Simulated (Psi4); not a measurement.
# CH3AlF2 (SMILES [CH3][Al]([F])[F]): SCAN/def2-TZVP

What is the vertical electron affinity of CH3AlF2 at SCAN/def2-TZVP? 

The results are computed with Psi4 1.11.

4 further runs of the same task are left out: 4 set aside as unsound or not needed. Runs told in other sessions of the task aren't counted.

## 1. The system as given

CH3AlF2: 7 atoms, total charge 0, spin state singlet. As SMILES, `[CH3][Al]([F])[F]`. The coordinates come from a PBE0-D4/def2-TZVP relaxation.

Bond lengths: C1–Al2 1.926 Å, Al2–F3 1.644 Å, Al2–F4 1.644 Å, C1–H5 1.091 Å, C1–H6 1.093 Å, C1–H7 1.093 Å. Angles: C1–Al2–F3 121.5°, C1–Al2–F4 122.4°, F3–Al2–F4 116.1°, Al2–C1–H5 111.8°, Al2–C1–H6 110.6°, Al2–C1–H7 110.6°, H5–C1–H6 108.4°, H5–C1–H7 108.4°, H6–C1–H7 106.8°.

## 2. The energy at SCAN/def2-TZVP

File input.dat:

```
memory 1600 MB

molecule {
  0 1
  C     -0.47923455     1.56072481    -0.45107763
  Al     0.55387873    -1.80695612     0.46392776
  F      2.85953357    -2.30452101     2.48593472
  F     -0.80011004    -4.34183474    -0.71545031
  H     -2.03296736     1.54201652    -1.80676715
  H     -1.08356896     2.61632582     1.21906232
  H      1.09811985     2.60574335    -1.28161226
  units bohr
  symmetry c1
}

set {
  basis def2-TZVP
  puream true
  scf_type pk
  dft_radial_points 150
  dft_spherical_points 974
}

E, wfn = energy('scan', return_wfn=True)
```

On the command line:

```bash
$ psi4 -n 1 input.dat output.dat
```

output.dat:

```text
[...]
  Running in c1 symmetry.
[...]
  Nuclear repulsion =  156.129290528077092
[...]
  Multiplicity = 1
[...]
  Nalpha       = 20
  Nbeta        = 20
[...]
    Number of basis functions: 148
[...]
   @RKS iter   1:  -481.77327332434027   -4.23151e-01   7.30456e-03 ADIIS/DIIS
[...]
   @RKS iter   8:  -482.24519572106635   -2.24114e-07   9.14400e-07 DIIS
[...]
    Orbital Energies [Eh]
    ---------------------
    Doubly Occupied:
       1A    -55.769761     2A    -24.451603     3A    -24.451205
       4A    -10.029266     5A     -4.087698     6A     -2.629490
       7A     -2.621645     8A     -2.618944     9A     -1.114296
      10A     -1.106461    11A     -0.667421    12A     -0.435581
      13A     -0.403395    14A     -0.389058    15A     -0.384473
      16A     -0.379368    17A     -0.375038    18A     -0.365241
      19A     -0.353161    20A     -0.301817
[...]
  @RKS Final Energy:  -482.24519572106635
   => Energetics <=
    Nuclear Repulsion Energy =            156.1292905280770924
    One-Electron Energy =                -981.1661804421494253
    Two-Electron Energy =                 389.0523181716425256
    DFT Exchange-Correlation Energy =     -46.2606239786364597
    Empirical Dispersion Energy =           0.0000000000000000
    VV10 Nonlocal Energy =                  0.0000000000000000
    Total Energy =                       -482.2451957210663522
[...]
 Multipole Moments:
 ------------------------------------------------------------------------------------
     Multipole            Electronic (a.u.)      Nuclear  (a.u.)        Total (a.u.)
 ------------------------------------------------------------------------------------
 L = 1.  Multiply by 2.5417464519 to convert [e a0] to [Debye]
 Dipole X            :          2.0545068           -2.3006788           -0.2461720
 Dipole Y            :         -6.7654126            7.5585478            0.7931353
 Dipole Z            :          1.8203231           -2.0384129           -0.2180899
 Magnitude           :                                                    0.8586195
[...]
```

It took 2.3 min on 1 thread of Intel Xeon Platinum 8259CL at 2.50GHz (Skylake/Cascade Lake), shared host; peak memory 1.3 GiB.

## 3. The doublet anion, same level

File job.inp:

```
memory 1600 MB

molecule geom {
  -1 2
  C     -0.47923455     1.56072481    -0.45107763
  Al     0.55387873    -1.80695612     0.46392776
  F      2.85953357    -2.30452101     2.48593472
  F     -0.80011004    -4.34183474    -0.71545031
  H     -2.03296736     1.54201652    -1.80676715
  H     -1.08356896     2.61632582     1.21906232
  H      1.09811985     2.60574335    -1.28161226
  units bohr
  symmetry c1
}

set {
  reference            uks
  puream               true
  scf_type             pk
  dft_radial_points    150
  dft_spherical_points 974
  maxiter              100
}

e, wfn = energy("scan/def2-TZVP", return_wfn=True)
```

On the command line:

```bash
$ psi4 -i job.inp -o job.out -n 1
```

job.out:

```text
[...]
  Running in c1 symmetry.
[...]
  Nuclear repulsion =  156.129290528077092
[...]
  Multiplicity = 2
[...]
  Nalpha       = 21
  Nbeta        = 20
[...]
    Number of basis functions: 148
[...]
   @UKS iter   1:  -481.59563101712007   -2.45508e-01   7.99175e-03 DIIS/ADIIS
[...]
   @UKS iter  11:  -482.20999683683630   -3.55499e-08   5.26510e-07 DIIS
[...]
   @S^2 Observed:                7.541308926E-01
[...]
    Orbital Energies [Eh]
    ---------------------
    Alpha Occupied:
       1A    -55.540434     2A    -24.246936     3A    -24.246691
       4A     -9.821810     5A     -3.857247     6A     -2.396721
       7A     -2.392876     8A     -2.390118     9A     -0.910669
      10A     -0.903177    11A     -0.472014    12A     -0.236164
      13A     -0.206181    14A     -0.194875    15A     -0.192614
      16A     -0.179679    17A     -0.175273    18A     -0.162460
      19A     -0.154256    20A     -0.100482    21A      0.112015
    Alpha Virtual:
      22A      0.129001    23A      0.194214    24A      0.218916
      25A      0.240974    26A      0.248152    27A      0.287994
[...]
  @UKS Final Energy:  -482.20999683683630
   => Energetics <=
    Nuclear Repulsion Energy =            156.1292905280770924
    One-Electron Energy =                -989.4382074499351347
    Two-Electron Energy =                 397.5434882199468234
    DFT Exchange-Correlation Energy =     -46.4445681349250421
    Empirical Dispersion Energy =           0.0000000000000000
    VV10 Nonlocal Energy =                  0.0000000000000000
    Total Energy =                       -482.2099968368362966
  UHF NO Occupations:
  HONO-2 :   19  A 1.9993871
  HONO-1 :   20  A 1.9988646
[...]
 Multipole Moments:
 ------------------------------------------------------------------------------------
     Multipole            Electronic (a.u.)      Nuclear  (a.u.)        Total (a.u.)
 ------------------------------------------------------------------------------------
 L = 1.  Multiply by 2.5417464519 to convert [e a0] to [Debye]
 Dipole X            :          2.3163277           -2.3006788            0.0156489
 Dipole Y            :         -7.7625503            7.5585478           -0.2040025
 Dipole Z            :          2.0529603           -2.0384129            0.0145473
 Magnitude           :                                                    0.2051183
[...]
```

Wall time 4 min (1 thread of Intel Xeon Platinum 8259CL at 2.50GHz (Skylake/Cascade Lake), shared host); peak memory 1.3 GiB.

## 4. Outcome

At SCAN/def2-TZVP:

| quantity | value |
| --- | --- |
| singlet CH3AlF2: total energy | -482.24520 Eh |
| singlet CH3AlF2: dipole moment | 2.18 D |
| singlet CH3AlF2: HOMO energy | -8.21 eV |
| singlet CH3AlF2: LUMO energy | -0.92 eV |
| singlet CH3AlF2: HOMO–LUMO gap | 7.30 eV |
| doublet anion: total energy | -482.21000 Eh |
| doublet anion: HOMO energy (highest over α and β) | 3.05 eV |
| doublet anion: LUMO energy (lowest over α and β) | 3.51 eV |
| doublet anion: ⟨S²⟩ | 0.754 |
| vertical electron affinity (to the doublet anion) | -0.958 eV |

The anion lies 0.96 eV (92.4 kJ/mol) above the neutral: the electron isn't bound at this level, and such a value depends on the basis. Without diffuse functions anions come out too high. The HOMO (doublet anion) lies at positive energy, 3.05 eV, from the functional's self-interaction, a short basis or an electron that isn't bound; only total energies against the neutral tell.
